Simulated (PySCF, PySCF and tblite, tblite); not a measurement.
# C₂H₁₄Si₄: telling isomers apart by computed NMR

Aim: see whether computed shieldings tell isomers of C₂H₁₄Si₄ apart.

Programs: PySCF 2.14.0 with density-fitted response routines of our own, and tblite 0.8.0. All values are computed, except where a source is named. Atoms count from 0 throughout.

## Step 1: The molecule as given

20 atoms, charge 0, multiplicity 1; geometry from: MMFF94s geometry. This is the first candidate.

Bonds of the start (Å): C0–H6 1.10, C0–H7 1.10, C0–H8 1.10, C0–Si1 1.86, C4–H14 1.09, C4–H15 1.10, C4–H16 1.09, Si1–H9 1.50, Si1–Si2 2.29, Si1–Si3 2.30, Si2–H10 1.49, Si2–H11 1.47, Si2–H12 1.48, Si3–C4 1.84, Si3–H13 1.48, Si3–Si5 2.31, Si5–H17 1.48, Si5–H18 1.48, Si5–H19 1.49.

## Step 2: GFN2-xTB relaxation, isomer A, conformer 1

Job settings and geometry (Å):

```
{"job": {"xc": "GFN2-xTB", "basis": "xTB", "kind": "relax"}, "charge": 0, "multiplicity": 1}
C      2.291300    -0.987700     0.020800
Si     1.022200     0.236400     0.602900
Si     1.623300     2.338300    -0.081900
Si    -1.028800    -0.224800    -0.321900
C     -2.284800     0.982700     0.285000
Si    -1.620100    -2.343000     0.381900
H      2.360300    -0.989800    -1.074200
H      3.282000    -0.748500     0.424400
H      2.040300    -2.004900     0.343700
H      0.918300     0.179200     2.102200
H      0.586700     3.324300     0.350200
H      2.926100     2.720100     0.493000
H      1.709300     2.377800    -1.557200
H     -0.919300    -0.181500    -1.801200
H     -2.363800     1.001200     1.371700
H     -2.038900     2.002500    -0.031000
H     -3.275700     0.756100    -0.117600
H     -2.932100    -2.729200    -0.192000
H     -0.591200    -3.323400    -0.046600
H     -1.710200    -2.375200     1.872800
```

Started as:

```
$ OMP_NUM_THREADS=1 python ens_run.py task.json out
```

This one command runs the whole study; its stages follow in the order run.

The program printed:

```text
step      E/eV     max force
  0    -497.30576    1.553
  1    -497.39219    0.564
  2    -497.42037    0.263
  3    -497.43877    0.281
  4    -497.45090    0.334
  5    -497.46799    0.369
  6    -497.48786    0.388
  7    -497.51106    0.480
  8    -497.52884    0.353
  9    -497.53971    0.216
 10    -497.54606    0.176
 11    -497.55020    0.181
 12    -497.55371    0.171
 13    -497.55734    0.142
 14    -497.56142    0.147
 15    -497.56599    0.189
 16    -497.57018    0.185
 17    -497.57299    0.093
 18    -497.57451    0.072
 19    -497.57563    0.098
 20    -497.57697    0.150
 21    -497.57867    0.152
 22    -497.58050    0.111
 23    -497.58205    0.105
 24    -497.58333    0.082
 25    -497.58466    0.125
 26    -497.58637    0.134
 27    -497.58828    0.104
 28    -497.58985    0.093
 29    -497.59092    0.079
 30    -497.59182    0.093
 31    -497.59271    0.093
 32    -497.59335    0.053
 33    -497.59364    0.029
 34    -497.59364    0.029
 35    -497.59372    0.023
 36    -497.59391    0.025
 37    -497.59399    0.025
 38    -497.59418    0.024
 39    -497.59427    0.024
 40    -497.59436    0.021
 41    -497.59444    0.026
 42    -497.59457    0.030
 43    -497.59470    0.029
 44    -497.59481    0.028
 45    -497.59492    0.022
 46    -497.59506    0.037
 47    -497.59524    0.043
 48    -497.59544    0.032
 49    -497.59559    0.020
 50    -497.59569    0.022
 51    -497.59577    0.024
 52    -497.59586    0.026
 53    -497.59598    0.031
 54    -497.59608    0.028
 55    -497.59614    0.018
 56    -497.59620    0.018
 57    -497.59627    0.026
 58    -497.59635    0.037
 59    -497.59644    0.031
 60    -497.59650    0.019
 61    -497.59653    0.015
 62    -497.59656    0.017
 63    -497.59659    0.022
 64    -497.59662    0.017
 65    -497.59664    0.010
 66    -497.59666    0.011
 67    -497.59667    0.016
 68    -497.59670    0.017
 69    -497.59672    0.014
 70    -497.59674    0.013
 71    -497.59677    0.017
 72    -497.59680    0.021
 73    -497.59682    0.019
 74    -497.59683    0.011
 75    -497.59684    0.005
 76    -497.59684    0.004
 77    -497.59685    0.006
 78    -497.59685    0.008
 79    -497.59685    0.007
 80    -497.59686    0.005
 81    -497.59686    0.005
 82    -497.59686    0.005
 83    -497.59686    0.003
```

The energy fell by 0.291 eV, and the atoms moved 0.18 Å (root mean square).

GFN2-xTB relaxation, isomer A, conformer 2:

Job settings and geometry (Å):

```
{"job": {"xc": "GFN2-xTB", "basis": "xTB", "kind": "relax"}, "charge": 0, "multiplicity": 1}
C     -1.621800    -1.366600    -0.633700
Si    -1.159400     0.422000    -0.554700
Si    -2.068200     1.382500     1.326100
Si     1.133100     0.622300    -0.402800
C      1.911500    -0.222600    -1.839000
Si     1.814700    -0.413300     1.542500
H     -1.178100    -1.849200    -1.506000
H     -1.308800    -1.912500     0.261700
H     -2.710500    -1.481600    -0.722400
H     -1.620900     1.113000    -1.774200
H     -1.651400     0.631900     2.527800
H     -1.635600     2.794400     1.450700
H     -3.565700     1.345900     1.251700
H      1.514200     2.055400    -0.386600
H      1.586100     0.245800    -2.784800
H      3.001400    -0.145700    -1.794400
H      1.656100    -1.280700    -1.887700
H      1.340800    -1.825200     1.551400
H      3.302000    -0.399600     1.644200
H      1.255300     0.294400     2.727400
```

The program printed:

```text
step      E/eV     max force
  0    -497.29297    1.720
  1    -497.39498    0.495
  2    -497.42280    0.284
  3    -497.44343    0.307
  4    -497.45516    0.371
  5    -497.47135    0.333
  6    -497.48685    0.341
  7    -497.50392    0.404
  8    -497.51539    0.267
  9    -497.52195    0.156
 10    -497.52546    0.103
 11    -497.52761    0.128
 12    -497.52940    0.106
 13    -497.53128    0.104
 14    -497.53349    0.114
 15    -497.53601    0.142
 16    -497.53843    0.152
 17    -497.54025    0.095
 18    -497.54132    0.064
 19    -497.54196    0.063
 20    -497.54256    0.090
 21    -497.54324    0.094
 22    -497.54393    0.063
 23    -497.54452    0.051
 24    -497.54499    0.055
 25    -497.54549    0.075
 26    -497.54616    0.091
 27    -497.54698    0.081
 28    -497.54768    0.050
 29    -497.54820    0.058
 30    -497.54873    0.074
 31    -497.54946    0.077
 32    -497.55022    0.061
 33    -497.55075    0.049
 34    -497.55104    0.038
 35    -497.55104    0.038
 36    -497.55117    0.033
 37    -497.55174    0.032
 38    -497.55182    0.032
 39    -497.55210    0.030
 40    -497.55224    0.036
 41    -497.55249    0.051
 42    -497.55270    0.046
 43    -497.55291    0.032
 44    -497.55308    0.031
 45    -497.55328    0.041
 46    -497.55355    0.062
 47    -497.55383    0.061
 48    -497.55408    0.040
 49    -497.55428    0.030
 50    -497.55450    0.036
 51    -497.55473    0.044
 52    -497.55497    0.040
 53    -497.55520    0.032
 54    -497.55543    0.035
 55    -497.55568    0.038
 56    -497.55592    0.041
 57    -497.55613    0.038
 58    -497.55633    0.032
 59    -497.55654    0.044
 60    -497.55678    0.044
 61    -497.55699    0.032
 62    -497.55716    0.035
 63    -497.55732    0.038
 64    -497.55749    0.050
 65    -497.55769    0.046
 66    -497.55790    0.035
 67    -497.55812    0.033
 68    -497.55832    0.045
 69    -497.55850    0.046
 70    -497.55866    0.041
 71    -497.55884    0.043
 72    -497.55904    0.054
 73    -497.55925    0.055
 74    -497.55939    0.038
 75    -497.55947    0.018
 76    -497.55952    0.016
 77    -497.55956    0.018
 78    -497.55959    0.016
 79    -497.55962    0.015
 80    -497.55965    0.014
 81    -497.55970    0.019
 82    -497.55976    0.027
 83    -497.55983    0.023
 84    -497.55987    0.016
 85    -497.55989    0.009
 86    -497.55990    0.010
 87    -497.55992    0.011
 88    -497.55993    0.008
 89    -497.55994    0.009
 90    -497.55995    0.008
 91    -497.55996    0.009
 92    -497.55997    0.008
 93    -497.55998    0.008
 94    -497.55999    0.009
 95    -497.56000    0.009
 96    -497.56002    0.012
 97    -497.56004    0.017
 98    -497.56006    0.017
 99    -497.56008    0.009
100    -497.56009    0.006
101    -497.56009    0.007
102    -497.56010    0.012
103    -497.56012    0.015
104    -497.56013    0.011
105    -497.56013    0.005
106    -497.56014    0.004
```

Gain 0.267 eV; displacement 0.20 Å root mean square.

## Step 3: Shieldings, isomer A, conformer 1: PBE0/pcSseg-1

Job settings and geometry (Å):

```
{"job": {"xc": "PBE0", "basis": "pcSseg-1", "kind": "nmr", "pop": true}, "charge": 0, "multiplicity": 1}
C      2.332640    -0.935637     0.014752
Si     1.039914     0.363533     0.548313
Si     1.775367     2.479406    -0.077452
Si    -1.040157    -0.362750    -0.245601
C     -2.332835     0.936809     0.287022
Si    -1.776257    -2.478298     0.380664
H      2.427692    -0.973704    -1.066787
H      3.314980    -0.713619     0.420958
H      2.057025    -1.930343     0.353084
H      1.032877     0.285452     2.029953
H      0.817969     3.509050     0.339302
H      3.072564     2.884141     0.475171
H      1.903663     2.602873    -1.533508
H     -1.032773    -0.285284    -1.727226
H     -2.428113     0.975306     1.368519
H     -2.057105     1.931355    -0.051674
H     -3.315071     0.714644    -0.119343
H     -3.073322    -2.882732    -0.172528
H     -0.818945    -3.508263    -0.035417
H     -1.905261    -2.601260     1.836722
```

The program printed:

```text
coarse grid: 17352 points
cycle   1  E = -1241.8839676261  dE = -1.508e-01  |g| = 4.328e-01  |ddm| = 3.804e+00
cycle   2  E = -1241.8681987345  dE =  1.577e-02  |g| = 4.896e-01  |ddm| = 7.440e-01
cycle   3  E = -1241.9323181228  dE = -6.412e-02  |g| = 2.504e-02  |ddm| = 4.310e-01
cycle   4  E = -1241.9324956296  dE = -1.775e-04  |g| = 5.195e-03  |ddm| = 3.701e-02
cycle   5  E = -1241.9325035334  dE = -7.904e-06  |g| = 1.245e-03  |ddm| = 1.069e-02
final grid: 145328 points
cycle   6  E = -1241.9639933924  dE = -2.171e-05  |g| = 6.512e-03  |ddm| = 1.793e-02
cycle   7  E = -1241.9639892112  dE =  4.181e-06  |g| = 7.517e-03  |ddm| = 1.117e-02
cycle   8  E = -1241.9640037311  dE = -1.452e-05  |g| = 4.016e-04  |ddm| = 6.175e-03
cycle   9  E = -1241.9640037622  dE = -3.108e-08  |g| = 7.139e-05  |ddm| = 4.944e-04
cycle  10  E = -1241.9640037636  dE = -1.388e-09  |g| = 1.522e-05  |ddm| = 1.216e-04
cycle  11  E = -1241.9640037636  dE = -7.549e-11  |g| = 5.210e-06  |ddm| = 3.128e-05
converged SCF energy = -1241.9640037636

GIAO shielding tensors (ppm)
atom      isotropic    diamagn.    paramagn.     s11        s22        s33       span
  0 C      194.105     253.276     -59.171    189.174    195.590    197.550      8.376
  1 Si     429.513     882.387    -452.874    402.726    417.122    468.691     65.966
  2 Si     463.632     880.788    -417.156    443.253    462.611    485.032     41.778
  3 Si     429.511     882.471    -452.960    402.724    417.117    468.691     65.967
  4 C      194.106     253.141     -59.035    189.172    195.601    197.545      8.373
  5 Si     463.621     880.770    -417.149    443.246    462.602    485.014     41.768
  6 H       31.693      31.997      -0.303     27.597     29.137     38.346     10.749
  7 H       31.405      29.800       1.605     25.918     28.592     39.705     13.787
  8 H       31.416      31.977      -0.561     25.544     29.989     38.715     13.171
  9 H       27.671      31.353      -3.682     25.056     25.592     32.364      7.308
 10 H       28.225      29.668      -1.442     24.162     26.849     33.663      9.501
 11 H       28.135      29.093      -0.958     24.542     25.646     34.216      9.674
 12 H       28.269      29.687      -1.419     24.890     26.275     33.641      8.751
 13 H       27.672      31.512      -3.841     25.057     25.593     32.365      7.307
 14 H       31.694      31.640       0.054     27.597     29.137     38.346     10.748
 15 H       31.416      32.057      -0.640     25.544     29.989     38.715     13.171
 16 H       31.405      29.898       1.507     25.918     28.593     39.705     13.787
 17 H       28.134      29.105      -0.971     24.542     25.646     34.215      9.673
 18 H       28.225      29.684      -1.459     24.163     26.849     33.664      9.501
 19 H       28.268      29.608      -1.340     24.890     26.274     33.641      8.752
```

It took 29 s on 1 thread of Arm Neoverse V1, shared host; peak memory 1.1 GiB.

Key values: HOMO -7.82 eV, LUMO -0.91 eV; dipole 0.00 D.

## Step 4: Shieldings, isomer A, conformer 2: PBE0/pcSseg-1

Job settings and geometry (Å):

```
{"job": {"xc": "PBE0", "basis": "pcSseg-1", "kind": "nmr", "pop": false}, "charge": 0, "multiplicity": 1}
C     -1.683018    -1.331790    -0.647155
Si    -1.163406     0.501198    -0.486281
Si    -2.315800     1.441073     1.294449
Si     1.176253     0.551220    -0.330425
C      1.946617    -0.250387    -1.886284
Si     2.066137    -0.463954     1.558604
H     -1.239647    -1.797858    -1.522559
H     -1.370209    -1.904362     0.222198
H     -2.760480    -1.437250    -0.735553
H     -1.627500     1.119761    -1.750829
H     -2.004187     0.764233     2.557432
H     -1.954623     2.848888     1.478355
H     -3.776261     1.406243     1.173563
H      1.615841     1.964610    -0.380604
H      1.584617     0.222854    -2.794517
H      3.030629    -0.173169    -1.886816
H      1.695348    -1.306049    -1.945973
H      1.680742    -1.876863     1.650520
H      3.528697    -0.446612     1.652289
H      1.565105     0.178891     2.776550
```

The program printed:

```text
coarse grid: 17352 points
cycle   1  E = -1241.8856177485  dE = -1.511e-01  |g| = 4.309e-01  |ddm| = 3.804e+00
cycle   2  E = -1241.8638636899  dE =  2.175e-02  |g| = 5.057e-01  |ddm| = 7.712e-01
cycle   3  E = -1241.9333052671  dE = -6.944e-02  |g| = 3.420e-02  |ddm| = 4.852e-01
cycle   4  E = -1241.9336820535  dE = -3.768e-04  |g| = 9.885e-03  |ddm| = 7.460e-02
cycle   5  E = -1241.9337196359  dE = -3.758e-05  |g| = 2.388e-03  |ddm| = 2.275e-02
cycle   6  E = -1241.9337213026  dE = -1.667e-06  |g| = 5.066e-04  |ddm| = 3.901e-03
final grid: 145328 points
cycle   7  E = -1241.9652108655  dE = -2.182e-05  |g| = 6.432e-03  |ddm| = 2.020e-02
cycle   8  E = -1241.9652051787  dE =  5.687e-06  |g| = 7.768e-03  |ddm| = 1.149e-02
cycle   9  E = -1241.9652209644  dE = -1.579e-05  |g| = 4.484e-04  |ddm| = 6.962e-03
cycle  10  E = -1241.9652210148  dE = -5.039e-08  |g| = 8.836e-05  |ddm| = 7.697e-04
cycle  11  E = -1241.9652210175  dE = -2.733e-09  |g| = 2.019e-05  |ddm| = 1.759e-04
cycle  12  E = -1241.9652210176  dE = -1.237e-10  |g| = 6.239e-06  |ddm| = 3.688e-05
converged SCF energy = -1241.9652210176

GIAO shielding tensors (ppm)
atom      isotropic    diamagn.    paramagn.     s11        s22        s33       span
  0 C      195.334     254.362     -59.028    191.415    194.905    199.682      8.267
  1 Si     429.009     882.127    -453.118    407.085    422.216    457.725     50.640
  2 Si     464.299     880.749    -416.450    448.086    460.650    484.162     36.076
  3 Si     431.999     882.172    -450.173    401.259    427.057    467.681     66.422
  4 C      194.245     253.087     -58.842    188.015    196.219    198.501     10.486
  5 Si     466.374     881.268    -414.894    449.221    464.450    485.451     36.230
  6 H       31.342      32.313      -0.971     25.801     29.674     38.550     12.749
  7 H       31.721      33.191      -1.469     27.107     29.867     38.190     11.082
  8 H       31.374      30.266       1.108     25.888     28.538     39.697     13.810
  9 H       27.553      30.788      -3.235     24.681     25.025     32.952      8.271
 10 H       28.352      29.913      -1.561     24.677     27.162     33.216      8.539
 11 H       28.333      29.447      -1.114     24.601     26.284     34.113      9.511
 12 H       28.231      29.140      -0.909     24.591     25.709     34.393      9.803
 13 H       27.678      30.912      -3.235     24.237     25.712     33.085      8.848
 14 H       31.317      30.896       0.421     25.967     28.822     39.163     13.197
 15 H       31.294      29.563       1.731     25.851     28.496     39.535     13.684
 16 H       31.541      32.310      -0.768     26.852     29.898     37.873     11.021
 17 H       28.308      30.349      -2.041     24.771     26.994     33.160      8.389
 18 H       28.228      29.480      -1.252     24.567     25.664     34.455      9.888
 19 H       28.311      30.058      -1.747     24.197     26.914     33.822      9.625
```

Run time: 28 s. Hardware: 1 thread of Arm Neoverse V1, shared host; peak memory 1.3 GiB.

This run: HOMO -7.83 eV, LUMO -0.42 eV; dipole 1.25 D.

## Step 5: The ensemble, isomer A: properties at PBE0/pcSseg-1

Job settings and geometry (Å):

```
{"job": {"study": "conf", "smiles": "C[Si@H]([SiH3])[Si@@H](C)[SiH3]", "search": {"seed": 4926, "n_embed": 200, "ff_keep": 30, "window": 2.5, "nmax": 7, "temps": [250, 298.15, 350], "t_ref": 298.15, "order": 0.0005}, "level": {"nmr": {"xc": "PBE0", "basis": "pcSseg-1"}}, "kind": "conf"}, "charge": 0, "multiplicity": 1}
C     -1.683018    -1.331790    -0.647155
Si    -1.163406     0.501198    -0.486281
Si    -2.315800     1.441073     1.294449
Si     1.176253     0.551220    -0.330425
C      1.946617    -0.250387    -1.886284
Si     2.066137    -0.463954     1.558604
H     -1.239647    -1.797858    -1.522559
H     -1.370209    -1.904362     0.222198
H     -2.760480    -1.437250    -0.735553
H     -1.627500     1.119761    -1.750829
H     -2.004187     0.764233     2.557432
H     -1.954623     2.848888     1.478355
H     -3.776261     1.406243     1.173563
H      1.615841     1.964610    -0.380604
H      1.584617     0.222854    -2.794517
H      3.030629    -0.173169    -1.886816
H      1.695348    -1.306049    -1.945973
H      1.680742    -1.876863     1.650520
H      3.528697    -0.446612     1.652289
H      1.565105     0.178891     2.776550
```

The program printed:

```text
conformer  sym    E(xTB)   E(DFT)   G(298.15 K)  weight  dipole/D
    1     Ci      0.000    0.977    1.494   0.0744    0.000
    2     C1      0.847    0.000    0.000   0.9256    1.253

mean shielding (ppm) by class
class atoms           250 K   298.15 K      350 K
  0 C  0,4          194.752    194.739    194.726
  1 Si 1,3          430.449     430.43    430.411
  2 Si 2,5          465.242    465.209    465.177
  3 H  6,7,8         31.436     31.437     31.438
  4 H  9,13          27.618     27.619     27.621
  5 H  10,11,12      28.289     28.288     28.286
```

The search (ETKDG and KDG, MMFF94s, GFN2-xTB) embedded 200 structures, kept 2 distinct ones after the force field and 2 after xTB; 2 were carried on (window 2.5 kcal/mol at the search's own energies). Energies: PBE0/pcSseg-1 with D3(BJ).

The conformers at 298 K:

| no. | group | mirror pair | ΔE xTB | ΔE DFT | ΔG | weight (%) | μ (D) | Si2–Si1–Si3–Si5 (°) | A, B, C (GHz) |
| --- | --- | --- | --- | --- | --- | --- | --- | --- | --- |
| 1 | Ci | no | 0.00 | 0.98 | 1.49 | 7.4 | 0.00 | -180 | 2.15, 0.72, 0.57 |
| 2 | C1 | yes | 0.85 | 0.00 | 0.00 | 92.6 | 1.25 | 57 | 1.67, 0.82, 0.68 |

Energies in kcal/mol. ΔG holds xTB vibrations and rotation, symmetry numbers and mirror pairs.

Weights (%) by temperature:

| no. | 250 K | 298 K | 350 K |
| --- | --- | --- | --- |
| 2 | 94.5 | 92.6 | 90.7 |
| 1 | 5.5 | 7.4 | 9.3 |

How the weights hang on the way they are made:

| scheme | 2 | 1 | mean μ (D) |
| --- | --- | --- | --- |
| DFT free energy | 93 | 7 | 1.16 |
| DFT energy, symmetry counted | 91 | 9 | 1.14 |
| DFT energy alone | 84 | 16 | 1.05 |
| xTB energy, symmetry counted | 32 | 68 | 0.41 |
| xTB free energy | 36 | 64 | 0.46 |
| lowest conformer only | 100 | 0 | 1.25 |
| equal weights | 50 | 50 | 0.63 |

Shifts against references run at the same level (13C TMS 186.9, 1H TMS 31.72, 29Si TMS 349.2 ppm of shielding), by class of atoms, at 298 K:

| atoms | environment | no. 2 | no. 1 | average |
| --- | --- | --- | --- | --- |
| C0, C4 | methyl carbon bonded to Si | -7.9 | -7.2 | -7.8 |
| H9, H13 | hydrogen on a silicon bonded to C, 2 Si | 4.10 | 4.05 | 4.10 |
| H10, H11, H12 and 3 more | hydrogen on a silicon bonded to Si | 3.42 | 3.51 | 3.43 |
| H6, H7, H8 and 3 more | hydrogen on a methyl carbon bonded to Si | 0.29 | 0.21 | 0.28 |
| Si1, Si3 | silicon bonded to C, 2 Si, H | -81.3 | -80.4 | -81.3 |
| Si2, Si5 | silicon bonded to Si, 3 H | -116.2 | -114.5 | -116.1 |

Effective distances for nuclear Overhauser effects, ⟨r⁻⁶⟩^(−1/6) as a mean over all pairs of two classes, so longer than the nearest pair where a class holds remote atoms (Å): H6···H9 3.40.

[end of part 1 of 4]
